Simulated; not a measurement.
# SrMg6Zr: one candidate structure, part 2 of 3

Aim: relax SrMg6Zr from this start, CsBrF6 type (R-3, No. 148), and see where it ends.

DFT PBE, scalar-relativistic, plane waves, PAW. The steps go on from the part before.

### Step 3. Coarse relaxation (candidate A)

File input.yaml:

```yaml
crystal:
  lattice:
    - [4.4860662957, 2.5900315834, 3.0533495787]
    - [-4.4860662957, 2.5900315834, 3.0533495787]
    - [0.0, -5.1800631669, 3.0533495787]
  atoms:
    - { symbol: Sr, position: [0.5, 0.5, 0.5] }
    - { symbol: Mg, position: [0.9222, 0.2958, 0.1911] }
    - { symbol: Mg, position: [0.2958, 0.1911, 0.9222] }
    - { symbol: Mg, position: [0.1911, 0.9222, 0.2958] }
    - { symbol: Mg, position: [0.0778, 0.7042, 0.8089] }
    - { symbol: Mg, position: [0.7042, 0.8089, 0.0778] }
    - { symbol: Mg, position: [0.8089, 0.0778, 0.7042] }
    - { symbol: Zr, position: [0.0, 0.0, 0.0] }
basis:
  ecutwfc: 420
kpoints:
  mp_grid: { grid: [3, 3, 3] }
hamiltonian:
  xc: pbe
scf:
  occupations: { method: gaussian, width: 0.1 }
  lower_state_search: "off"
output:
  forces: true
  stress: true
  eigenvalues: true
relax:
  adjacent_minimum: "off"
  f_tol: 0.04
  max_steps: 70
  cell: { stress_tol: 0.4 }
```

Command:

```bash
$ dft run input.yaml --threads 1 --pin off --max-ram 2560MiB --backend cpu --events-out ev --progress --plain --runs-dir out
```

Log:

```text
Warning: RAYON_NUM_THREADS=1 ignored (pool sized by the plan → 1); use --threads N
Engine: dft, x86_64-unknown-linux-gnu
Pseudopotentials: kind: paw
Pseudopotential: Sr, paw, valence charge 10, recommended cutoff 420 eV (normal), Sr.paw
Pseudopotential: Mg, paw, valence charge 10, recommended cutoff 420 eV (normal), Mg.paw
Pseudopotential: Zr, paw, valence charge 12, recommended cutoff 420 eV (normal), Zr.paw
Functional definition: PBE
  parameter kappa = 0.804
  parameter beta = 0.06672455060314922
  exchange = pbe_x(kappa = kappa, mu = beta*pi^2/3)
  correlation = pbe_c(beta = beta)
Crystal: 8 atoms, lattice volume = 212.862 Å³
Basis set: ecut = 420 eV, 4121 PW (Γ), exchange–correlation on 90×90×90 points (8 copies of the dense FFT grid, shifted against one another)
Bands: 50, of which v1, the nominal top of the filled ones, is band 41 counted from 1 (40 counted from 0)
Symmetry: 6 space group operations
Space group: R-3 (ITA 148), of the structure as read, at distance tolerance 6.0e-5 Å
k-points: 6 of 27
Non-local potential: Sr, projectors of the file, l = 0: 3, l = 1: 2, l = 2: 2
Non-local potential: Mg, projectors of the file, l = 0: 3, l = 1: 2, l = 2: 1
Non-local potential: Zr, projectors of the file, l = 0: 3, l = 1: 2, l = 2: 2, l = 3: 2
PAW form: soft (Blöchl's): semilocal exchange-correlation on the pseudo side does not see the compensation charge
PAW one-centre angular grid: Sr, 110 points (default); XC on 64 Gauss nodes
PAW one-centre angular grid: Mg, 110 points (default); XC on 64 Gauss nodes
PAW one-centre angular grid: Zr, 590 points (default); XC on 64 Gauss nodes
Initial density: superposition of atomic densities (neutral atoms: chi_scale 0, normalization atom), corrected by the library's trained network
Initial wavefunctions: pseudopotential atomic-orbital guess
Functional: x = pbe(κ = 0.804, μ = 0.2195149727645171), c = pbe(β = 0.06672455060314922)
SCF iter   1: F=—  HF=-19255.878601 eV  |F-HF|=—  |Δ(HF+E_count)|=         —  Δρ=1.44e-2  dr2=1.58e0  ethr=1.77e-3  ⟨swp⟩=8.2  Hψ=1438  notcnv=0
preconditioner: auto → Kerker (q_TF=auto, 2.327 Å⁻¹)  [metal: Δε(μ)=0.021 eV  Ē_g=3.688 eV  σ=0.100 eV  W_gap=0.12  n_scr=44 (ndim 8)  ℏωp=10.8 eV  f_vac=0.000  D(μ)=5.40/eV (n_scr^D=32)]
SCF iter   2: F=—  HF=-19255.766076 eV  |F-HF|=—  |Δ(HF+E_count)|=   1.13e-1  Δρ=7.16e-3  dr2=3.66e-1  ethr=1.77e-3  ⟨swp⟩=1.2  Hψ=349  notcnv=0
SCF iter   3: F=—  HF=-19255.737743 eV  |F-HF|=—  |Δ(HF+E_count)|=   2.83e-2  Δρ=1.66e-3  dr2=1.08e-2  ethr=4.46e-4  ⟨swp⟩=2.5  Hψ=366  notcnv=0  defer=3
SCF iter   4: F=—  HF=-19255.737580 eV  |F-HF|=—  |Δ(HF+E_count)|=   1.63e-4  Δρ=3.08e-4  dr2=3.24e-4  ethr=1.32e-5  ⟨swp⟩=2.0  Hψ=339  notcnv=0  defer=3
SCF iter   5: F=—  HF=-19255.737609 eV  |F-HF|=—  |Δ(HF+E_count)|=   2.97e-5  Δρ=7.88e-5  dr2=1.69e-5  ethr=3.95e-7  ⟨swp⟩=2.0  Hψ=380  notcnv=0  defer=3
SCF iter   6: F=—  HF=-19255.737550 eV  |F-HF|=—  |Δ(HF+E_count)|=   5.96e-5  Δρ=2.60e-5  dr2=2.27e-6  ethr=2.06e-8  ⟨swp⟩=3.0  Hψ=578  notcnv=0  defer=12
SCF iter   7: F=—  HF=-19255.737549 eV  |F-HF|=—  |Δ(HF+E_count)|=   3.18e-7  Δρ=9.98e-6  dr2=3.06e-7  ethr=2.77e-9  ⟨swp⟩=2.0  Hψ=512  notcnv=0  defer=12
SCF iter   8: F=-19255.737549 eV  HF=-19255.737549 eV  |F-HF|=1.13e-8  |Δ(HF+E_count)|=   7.94e-8  Δρ=3.07e-6  dr2=3.63e-8  ethr=1.22e-10  ⟨swp⟩=12.3  Hψ=1465  notcnv=0
SCF 1 converged in 8 iterations: F = -19255.737549 eV  dr2 = 3.63e-8
relax step   1: F+E_penalty+E_count = -19255.73754928 eV  Δ(F+E_penalty+E_count) = +0.000e0 eV  max|allowed force component| = 5.083e0 eV/Å  Δτ_max = 0.0000 Å  P = +18.833 GPa  Ω = 212.862 Å³  (8 SCF iters, dr2 threshold 1.00e-7 eV, accepted)
Crystal: 8 atoms, lattice volume = 223.123 Å³
Basis set: ecut = 420 eV, 4397 PW (Γ), exchange–correlation on 90×90×90 points (8 copies of the dense FFT grid, shifted against one another)
Initial density: handed on by an earlier stage of this run
Initial wavefunctions: those handed on with the density
SCF iter   1: F=—  HF=-19264.253070 eV  |F-HF|=—  |Δ(HF+E_count)|=         —  Δρ=4.24e-2  dr2=2.21e1  ethr=3.10e-3  ⟨swp⟩=7.2  Hψ=1081  notcnv=0
preconditioner: auto → Resta (q_TF=auto, 2.309 Å⁻¹)  ε∞=10.2  [insulator: Δε(μ)=0.097 eV  Ē_g=3.474 eV  σ=0.100 eV  W_gap=0.50  n_scr=44 (ndim 8)  ℏωp=10.5 eV  f_vac=0.000  D(μ)=5.87/eV (n_scr^D=32)  ε∞_Penn≈10.2]
SCF iter   2: F=—  HF=-19262.668174 eV  |F-HF|=—  |Δ(HF+E_count)|=    1.58e0  Δρ=2.58e-2  dr2=6.28e0  ethr=3.10e-3  ⟨swp⟩=3.5  Hψ=540  notcnv=0  defer=12
preconditioner: auto → Kerker (q_TF=auto, 2.309 Å⁻¹)  [metal: Δε(μ)=0.081 eV  Ē_g=3.540 eV  σ=0.100 eV  W_gap=0.43  n_scr=44 (ndim 8)  ℏωp=10.5 eV  f_vac=0.000  D(μ)=5.18/eV (n_scr^D=26)]
SCF iter   3: F=—  HF=-19262.104472 eV  |F-HF|=—  |Δ(HF+E_count)|=   5.64e-1  Δρ=5.72e-3  dr2=9.23e-2  ethr=3.10e-3  ⟨swp⟩=3.0  Hψ=400  notcnv=0  defer=12
SCF iter   4: F=—  HF=-19262.099834 eV  |F-HF|=—  |Δ(HF+E_count)|=   4.64e-3  Δρ=2.73e-3  dr2=5.17e-2  ethr=1.13e-4  ⟨swp⟩=2.2  Hψ=374  notcnv=0  defer=11
SCF iter   5: F=—  HF=-19262.096037 eV  |F-HF|=—  |Δ(HF+E_count)|=   3.80e-3  Δρ=6.55e-4  dr2=1.59e-3  ethr=6.30e-5  ⟨swp⟩=1.5  Hψ=293  notcnv=0  defer=11
SCF iter   6: F=—  HF=-19262.095997 eV  |F-HF|=—  |Δ(HF+E_count)|=   3.98e-5  Δρ=2.06e-4  dr2=1.99e-4  ethr=1.94e-6  ⟨swp⟩=2.0  Hψ=381  notcnv=0  defer=11
SCF iter   7: F=—  HF=-19262.095900 eV  |F-HF|=—  |Δ(HF+E_count)|=   9.65e-5  Δρ=8.91e-5  dr2=5.24e-5  ethr=2.43e-7  ⟨swp⟩=1.0  Hψ=293  notcnv=0  defer=11
SCF iter   8: F=—  HF=-19262.095897 eV  |F-HF|=—  |Δ(HF+E_count)|=   3.70e-6  Δρ=2.48e-5  dr2=3.02e-6  ethr=6.39e-8  ⟨swp⟩=2.0  Hψ=308  notcnv=0  defer=11
SCF iter   9: F=-19262.095896 eV  HF=-19262.095896 eV  |F-HF|=4.59e-8  |Δ(HF+E_count)|=   3.16e-7  Δρ=5.83e-6  dr2=1.19e-7  ethr=9.76e-10  ⟨swp⟩=13.5  Hψ=1335  notcnv=0
SCF 2 converged in 9 iterations: F = -19262.095896 eV  dr2 = 1.19e-7
relax step   2: F+E_penalty+E_count = -19262.09589634 eV  Δ(F+E_penalty+E_count) = -6.358e0 eV  max|allowed force component| = 2.671e0 eV/Å  Δτ_max = 0.1947 Å  P = +9.390 GPa  Ω = 223.123 Å³  energy of the carried Pulay correction = -6.062e-4 eV  (9 SCF iters, dr2 threshold 8.00e-7 eV, accepted)
Crystal: 8 atoms, lattice volume = 231.902 Å³
Basis set: ecut = 420 eV, 4547 PW (Γ), exchange–correlation on 90×90×90 points (8 copies of the dense FFT grid, shifted against one another)
SCF iter   1: F=—  HF=-19266.519086 eV  |F-HF|=—  |Δ(HF+E_count)|=         —  Δρ=2.87e-2  dr2=1.08e1  ethr=3.10e-3  ⟨swp⟩=6.8  Hψ=1086  notcnv=0
preconditioner: auto → Resta (q_TF=auto, 2.294 Å⁻¹)  ε∞=10.1  [insulator: Δε(μ)=0.122 eV  Ē_g=3.422 eV  σ=0.100 eV  W_gap=0.61  n_scr=44 (ndim 8)  ℏωp=10.3 eV  f_vac=0.000  D(μ)=4.94/eV (n_scr^D=24)  ε∞_Penn≈10.1]
SCF iter   2: F=—  HF=-19265.701724 eV  |F-HF|=—  |Δ(HF+E_count)|=   8.17e-1  Δρ=1.74e-2  dr2=2.89e0  ethr=3.10e-3  ⟨swp⟩=3.2  Hψ=481  notcnv=0  defer=13
preconditioner: auto → Kerker (q_TF=auto, 2.294 Å⁻¹)  [metal: Δε(μ)=0.037 eV  Ē_g=3.400 eV  σ=0.100 eV  W_gap=0.21  n_scr=44 (ndim 8)  ℏωp=10.3 eV  f_vac=0.000  D(μ)=7.53/eV (n_scr^D=50)]
SCF iter   3: F=—  HF=-19265.459043 eV  |F-HF|=—  |Δ(HF+E_count)|=   2.43e-1  Δρ=4.43e-3  dr2=8.06e-2  ethr=3.10e-3  ⟨swp⟩=2.2  Hψ=354  notcnv=0  defer=13
SCF iter   4: F=—  HF=-19265.463460 eV  |F-HF|=—  |Δ(HF+E_count)|=   4.42e-3  Δρ=3.77e-3  dr2=1.42e-1  ethr=9.83e-5  ⟨swp⟩=2.0  Hψ=405  notcnv=0  defer=13
SCF iter   5: F=—  HF=-19265.452086 eV  |F-HF|=—  |Δ(HF+E_count)|=   1.14e-2  Δρ=5.27e-4  dr2=1.07e-3  ethr=9.83e-5  ⟨swp⟩=2.0  Hψ=314  notcnv=0  defer=13
SCF iter   6: F=—  HF=-19265.452025 eV  |F-HF|=—  |Δ(HF+E_count)|=   6.11e-5  Δρ=2.48e-4  dr2=4.71e-4  ethr=1.31e-6  ⟨swp⟩=2.0  Hψ=369  notcnv=0  defer=13
SCF iter   7: F=—  HF=-19265.451916 eV  |F-HF|=—  |Δ(HF+E_count)|=   1.08e-4  Δρ=7.52e-5  dr2=4.58e-5  ethr=5.74e-7  ⟨swp⟩=1.8  Hψ=308  notcnv=0  defer=13
SCF iter   8: F=—  HF=-19265.451914 eV  |F-HF|=—  |Δ(HF+E_count)|=   2.68e-6  Δρ=1.03e-5  dr2=8.12e-7  ethr=9.76e-10  ⟨swp⟩=12.8  Hψ=1566  notcnv=0
SCF iter   9: F=-19265.451914 eV  HF=-19265.451914 eV  |F-HF|=2.93e-8  |Δ(HF+E_count)|=   5.87e-8  Δρ=2.78e-6  dr2=4.74e-8  ethr=9.76e-10  ⟨swp⟩=4.0  Hψ=872  notcnv=0
SCF 3 converged in 9 iterations: F = -19265.451914 eV  dr2 = 4.74e-8
relax step   3: F+E_penalty+E_count = -19265.45191365 eV  Δ(F+E_penalty+E_count) = -3.356e0 eV  max|allowed force component| = 1.522e0 eV/Å  Δτ_max = 0.1982 Å  P = +3.931 GPa  Ω = 231.902 Å³  energy of the carried Pulay correction = -1.103e-3 eV  (9 SCF iters, dr2 threshold 8.00e-7 eV, accepted)
[... from here on, the SCF cycles and remarks between the steps are left out ...]
relax step   4: F+E_penalty+E_count = -19267.24424757 eV  Δ(F+E_penalty+E_count) = -1.792e0 eV  max|allowed force component| = 9.017e-1 eV/Å  Δτ_max = 0.1942 Å  P = +0.906 GPa  Ω = 233.769 Å³  energy of the carried Pulay correction = -1.206e-3 eV  (8 SCF iters, dr2 threshold 8.00e-7 eV, accepted)
relax step   5: F+E_penalty+E_count = -19268.35113697 eV  Δ(F+E_penalty+E_count) = -1.107e0 eV  max|allowed force component| = 5.490e-1 eV/Å  Δτ_max = 0.1946 Å  P = -0.300 GPa  Ω = 227.784 Å³  energy of the carried Pulay correction = -8.722e-4 eV  (8 SCF iters, dr2 threshold 8.00e-7 eV, accepted)
relax step   6: F+E_penalty+E_count = -19269.07244904 eV  Δ(F+E_penalty+E_count) = -7.213e-1 eV  max|allowed force component| = 3.517e-1 eV/Å  Δτ_max = 0.1979 Å  P = -0.098 GPa  Ω = 216.087 Å³  energy of the carried Pulay correction = -1.936e-4 eV  (7 SCF iters, dr2 threshold 8.00e-7 eV, accepted)
relax step   7: F+E_penalty+E_count = -19269.48302771 eV  Δ(F+E_penalty+E_count) = -4.106e-1 eV  max|allowed force component| = 2.347e-1 eV/Å  Δτ_max = 0.1967 Å  P = +0.535 GPa  Ω = 206.143 Å³  energy of the carried Pulay correction = +4.130e-4 eV  (7 SCF iters, dr2 threshold 8.00e-7 eV, accepted)
relax step   8: F+E_penalty+E_count = -19269.72027594 eV  Δ(F+E_penalty+E_count) = -2.372e-1 eV  max|allowed force component| = 1.217e-1 eV/Å  Δτ_max = 0.2000 Å  P = +0.607 GPa  Ω = 202.628 Å³  energy of the carried Pulay correction = +6.344e-4 eV  (6 SCF iters, dr2 threshold 8.00e-7 eV, accepted)
relax step   9: F+E_penalty+E_count = -19269.76774917 eV  Δ(F+E_penalty+E_count) = -4.747e-2 eV  max|allowed force component| = 1.263e-1 eV/Å  Δτ_max = 0.1456 Å  P = -0.311 GPa  Ω = 207.197 Å³  energy of the carried Pulay correction = +3.474e-4 eV  (6 SCF iters, dr2 threshold 8.00e-7 eV, accepted)
relax step  10: F+E_penalty+E_count = -19269.78179586 eV  Δ(F+E_penalty+E_count) = -1.405e-2 eV  max|allowed force component| = 2.311e-2 eV/Å  Δτ_max = 0.0310 Å  P = +0.180 GPa  Ω = 204.687 Å³  energy of the carried Pulay correction = +5.043e-4 eV  (6 SCF iters, dr2 threshold 8.00e-7 eV, accepted)
Basis set: ecut = 420 eV, 3927 PW (Γ), exchange–correlation on 80×80×80 points (8 copies of the dense FFT grid, shifted against one another)
Initial wavefunctions: pseudopotential atomic-orbital guess (no wavefunctions were taken with the density)
iter 1 solved again at ethr=3.38e-6 eV; its pass at ethr=3.10e-3 eV (dr2=2.77e-3 eV) is discarded
SCF iter   1: F=—  HF=-19269.781771 eV  |F-HF|=—  |Δ(HF+E_count)|=         —  Δρ=2.09e-5  dr2=1.30e-7  ethr=3.38e-6  ⟨swp⟩=3.0  Hψ=1894  notcnv=0
eigensolver tolerance schedule: the retry pair's looser diagonalisation over-reported the residual by 21316.47 of it (diagonalisation noise at an unbounded share of the residual, at the tolerance the schedule requests for it); recorded, not acted on — ethr = c·dr2/N_el stays at c = 1.0e-1
preconditioner: auto → Kerker (q_TF=auto, 2.342 Å⁻¹)  [metal: Δε(μ)=0.076 eV  Ē_g=3.696 eV  σ=0.100 eV  W_gap=0.38  n_scr=44 (ndim 8)  ℏωp=11.0 eV  f_vac=0.000  D(μ)=8.57/eV (n_scr^D=74)]
SCF iter   2: F=—  HF=-19269.781574 eV  |F-HF|=—  |Δ(HF+E_count)|=   1.97e-4  Δρ=1.11e-5  dr2=3.82e-8  ethr=1.58e-10  ⟨swp⟩=4.0  Hψ=887  notcnv=0
iter 3 did not close the SCF: its close was put off for the readings that it lacked (scf_convergence_deferred on its scf_iter line)
SCF iter   3: F=-19269.781574 eV  HF=-19269.781574 eV  |F-HF|=7.20e-9  |Δ(HF+E_count)|=   7.84e-8  Δρ=3.02e-6  dr2=3.85e-9  ethr=4.65e-11  ⟨swp⟩=2.0  Hψ=510  notcnv=0
iter 4 did not close the SCF: its close was put off for the readings that it lacked (scf_convergence_deferred on its scf_iter line)
SCF iter   4: F=-19269.781574 eV  HF=-19269.781574 eV  |F-HF|=2.55e-11  |Δ(HF+E_count)|=   7.87e-9  Δρ=5.38e-7  dr2=4.20e-10  ethr=4.69e-12  ⟨swp⟩=2.0  Hψ=513  notcnv=0
iter 5 did not close the SCF: its close was put off for the readings that it lacked (scf_convergence_deferred on its scf_iter line)
SCF iter   5: F=-19269.781574 eV  HF=-19269.781574 eV  |F-HF|=2.91e-11  |Δ(HF+E_count)|=  1.09e-10  Δρ=1.72e-7  dr2=6.26e-11  ethr=1.00e-12  ⟨swp⟩=1.0  Hψ=300  notcnv=0
SCF iter   6: F=-19269.781574 eV  HF=-19269.781574 eV  |F-HF|=3.64e-12  |Δ(HF+E_count)|=  1.09e-11  Δρ=3.28e-8  dr2=2.54e-12  ethr=1.00e-12  ⟨swp⟩=3.2  Hψ=809  notcnv=0
SCF 11 converged in 6 iterations: F = -19269.781574 eV  dr2 = 2.54e-12
relax step  11: F+E_penalty+E_count = -19269.78157437 eV  Δ(F+E_penalty+E_count) = +2.215e-4 eV  max|allowed force component| = 2.310e-2 eV/Å  Δτ_max = 0.0000 Å  P = +0.175 GPa  Ω = 204.687 Å³  stress off target by 2.09e-1 GPa  SCF on the basis re-selected at this cell (its energy is not comparable with the rows above)  (6 SCF iters)
basis re-selected at this cell: Δ(F+E_penalty+E_count) = +2.215e-4 eV, ΔP = -0.006 GPa vs the last step (what re-selecting the basis moved, of the pressure what is left beyond the Pulay correction that the steps carried, after the strain that the cell walked since its last selection, with what the two solves' SCF thresholds leave and, on support functions, any second-order correction that the steps lacked; it is no measure of the basis error at this ecutwfc). The dense FFT grid was sized anew with the basis: this SCF ran on 40×40×40 points, the steps before it on 45×45×45, so part of this shift can come from that change (see relax.cell in the input reference). This SCF's stress stands 2.09e-1 GPa from its target on what of the cell is left free (relax.cell.stress_tol is 4.00e-1 GPa) and its largest allowed force component is 2.31e-2 eV/Å (relax.f_tol is 4.00e-2 eV/Å): within both
SCF converged after 6 iterations
Free energy (F): -19269.781574 eV
Harris-Foulkes:  -19269.781574 eV  (|F-HF|=3.64e-12)
Internal energy: -19269.738728 eV  (E = F + TS)
E sigma→0 (E₀):  -19269.760151 eV
Entropy (-TS):   -0.042846 eV (-5.356 meV/atom)
Fermi energy:    6.657641 eV
--- Per-component energies (eV) ---
  E_band       = -2373.332623
  E_kinetic    = 1022.964516
  E_local      = -11321.649352  (includes V_loc(G=0)·N_el)
  E_nonlocal   = 858.114623
  E_hartree    = 3963.129114
  E_xc         = -503.041391
  E_vxc        = -569.705489  (∫ρ·V_xc dr)
  E_paw        = -7403.307101  (= ΣΔE_a)
  E_vpaw       = -289.315193  (= ΣTr[D̂ρ^β])
  E_aug_tail   = 0.000006  (compensation charges beyond the density's cutoff)
  E_ewald      = -5885.949145
  E_smearing   = -0.042846  (= −TS)
  E_closure    = -0.000000  (closes the sum)
  Σ components = -19269.781574   (vs F -19269.781574, Δ=0.00e0)
--- Forces (eV/Å), atoms counted from 1 ---
  atom   1  Sr     0.00000000     0.00000000    -0.00000000
  atom   2  Mg     0.00579636    -0.02310334     0.00426312
  atom   3  Mg    -0.02290626     0.00653187     0.00426312
  atom   4  Mg     0.01710989     0.01657146     0.00426312
  atom   5  Mg    -0.00579636     0.02310334    -0.00426312
  atom   6  Mg     0.02290626    -0.00653187    -0.00426312
  atom   7  Mg    -0.01710989    -0.01657146    -0.00426312
  atom   8  Zr     0.00000000     0.00000000    -0.00000000
  max |Σ_I F_I| component: 3.47e-18 eV/Å
--- Stress (GPa, compression-positive) ---
        0.208588       0.000000      -0.000000
       -0.000000       0.208588       0.000000
       -0.000000       0.000000       0.107308
  P = ⅓ Tr σ = 0.1748 GPa (1.748 kbar)
--- Band table (eV; the first three rows and the last of 6) ---
  k-point 0: bands = ["-69.0830", "-69.0811", "-69.0811", "-69.0800", "-69.0787", "-69.0787", "-42.7545", "-35.8672", "-35.8672", "-35.8637", "-35.8552", "-35.8552", "-35.8513", "-35.8513", "-35.8492", "-35.8387", "-35.8341", "-35.8341", "-35.8268", "-35.8092", "-35.8092", "-35.8079", "-35.8079", "-35.8010", "-35.7989", "-29.0369", "-20.7493", "-20.7483", "-20.7483", "-11.1557", "-11.1557", "-11.0567", "0.4734", "3.8373", "3.8373", "4.8105", "4.8105", "5.7538", "5.7538", "5.8661", "5.9534", "6.7357", "7.2967", "7.2967", "7.5847", "8.3424", "8.3424", "8.6585", "8.6585", "10.1903"]
  k-point 1: bands = ["-69.0825", "-69.0816", "-69.0811", "-69.0799", "-69.0789", "-69.0787", "-42.7545", "-35.8669", "-35.8663", "-35.8630", "-35.8572", "-35.8569", "-35.8499", "-35.8479", "-35.8476", "-35.8405", "-35.8357", "-35.8325", "-35.8291", "-35.8115", "-35.8093", "-35.8063", "-35.8042", "-35.8029", "-35.8004", "-29.0368", "-20.7494", "-20.7486", "-20.7483", "-11.1588", "-11.1553", "-11.0576", "1.0023", "2.4585", "4.1013", "4.9451", "5.1863", "5.4400", "5.6248", "5.8500", "6.3973", "6.5921", "7.2105", "7.3718", "7.8159", "8.0973", "8.2648", "8.5520", "9.0835", "9.5100"]
  k-point 2: bands = ["-69.0821", "-69.0818", "-69.0813", "-69.0795", "-69.0792", "-69.0787", "-42.7546", "-35.8667", "-35.8637", "-35.8633", "-35.8571", "-35.8567", "-35.8500", "-35.8478", "-35.8446", "-35.8437", "-35.8348", "-35.8339", "-35.8306", "-35.8121", "-35.8088", "-35.8075", "-35.8034", "-35.8020", "-35.8011", "-29.0368", "-20.7494", "-20.7488", "-20.7484", "-11.1600", "-11.1566", "-11.0584", "1.6473", "2.4896", "2.8385", "4.6675", "5.1869", "5.2968", "5.9020", "6.2235", "6.4258", "6.9787", "7.1668", "7.3866", "7.5022", "8.0691", "8.2382", "8.2902", "9.2810", "9.5996"]
  k-point 5: bands = ["-69.0822", "-69.0817", "-69.0807", "-69.0800", "-69.0795", "-69.0786", "-42.7546", "-35.8653", "-35.8630", "-35.8618", "-35.8568", "-35.8566", "-35.8507", "-35.8501", "-35.8444", "-35.8408", "-35.8373", "-35.8343", "-35.8318", "-35.8136", "-35.8074", "-35.8060", "-35.8047", "-35.8023", "-35.8009", "-29.0367", "-20.7495", "-20.7487", "-20.7487", "-11.1595", "-11.1594", "-11.0590", "1.8491", "2.9897", "3.4791", "3.7819", "4.0381", "4.8936", "5.4704", "6.0705", "6.6951", "6.7063", "7.4205", "7.6576", "7.7718", "8.2259", "8.4485", "9.1523", "9.2317", "9.8588"]
--- Relaxed structure (10 steps of the walk, 10 accepted, 1 SCFs on fresh bases) ---
  F+E_penalty+E_count = -19269.78157437 eV   max|allowed force component| = 2.310e-2 eV/Å   (the final SCF, on the basis selected at the relaxed cell)
  cell:  # Å, volume = 204.6869 Å³
    - [4.482247675053785, 2.587826901750823, 2.9410864007152346]
    - [-4.482247675053785, 2.587826901750823, 2.9410864007152346]
    - [-1.141170823015786e-18, -5.175653803549808, 2.9410864006728574]
  atoms:
    - { symbol: Sr, position: [0.49999999999999994, 0.49999999999999994, 0.5] }
    - { symbol: Mg, position: [0.9602054015401797, 0.5404784735093843, 0.23316893239937897] }
    - { symbol: Mg, position: [0.5404784735093844, 0.23316893239937914, 0.9602054015401796] }
    - { symbol: Mg, position: [0.2331689323993792, 0.9602054015401797, 0.5404784735093844] }
    - { symbol: Mg, position: [0.039794598459820474, 0.4595215264906159, 0.7668310676006211] }
    - { symbol: Mg, position: [0.45952152649061584, 0.7668310676006209, 0.039794598459820474] }
    - { symbol: Mg, position: [0.7668310676006208, 0.03979459845982036, 0.45952152649061573] }
    - { symbol: Zr, position: [6.257335887802093e-19, 9.09710121603519e-19, 9.795261875124085e-20] }
```

Run time: 31 s. Hardware: 1 thread of Intel Xeon Platinum 8488C (Sapphire Rapids), shared host; peak memory 0.54 GiB.

Relaxation path:

| step | E - E(step 1) (eV/cell) | largest force component (eV/Å) | pressure (GPa) | volume (Å³) |
| --- | --- | --- | --- | --- |
| 1 | 0.0000 | 5.0833 | 18.83 | 212.86 |
| 2 | -6.3583 | 2.6712 | 9.39 | 223.12 |
| 3 | -9.7144 | 1.5216 | 3.93 | 231.90 |
| 4 | -11.5067 | 0.9017 | 0.91 | 233.77 |
| 5 | -12.6136 | 0.5490 | -0.30 | 227.78 |
| 6 | -13.3349 | 0.3517 | -0.10 | 216.09 |
| 7 | -13.7455 | 0.2347 | 0.54 | 206.14 |
| 8 | -13.9827 | 0.1217 | 0.61 | 202.63 |
| 9 | -14.0302 | 0.1263 | -0.31 | 207.20 |
| 10 | -14.0442 | 0.0231 | 0.18 | 204.69 |
| 11 | -14.0440 | 0.0231 | 0.17 | 204.69 |

Step 1 is the start. Step 11 repeats the geometry before it on a plane-wave basis chosen anew for that cell, so its energy need not be comparable with the rows above.

Lengths and angles in the start's conventional setting:

|  | before | after | change |
| --- | --- | --- | --- |
| a (Å) | 8.972 | 8.964 | -0.1 % |
| b (Å) | 8.972 | 8.964 | -0.1 % |
| c (Å) | 9.160 | 8.823 | -3.7 % |
| volume (Å³/atom) | 26.61 | 25.59 | -3.8 % |
| shortest distance (Å) | 2.133 | 2.867 | +34.4 % |
| space group (0.01 Å) | R-3 | R-3 | same |

Forces and stress were held to the start's 6 operations: a distortion of lower symmetry was not tested.

(Continued in part 3 of 3.)
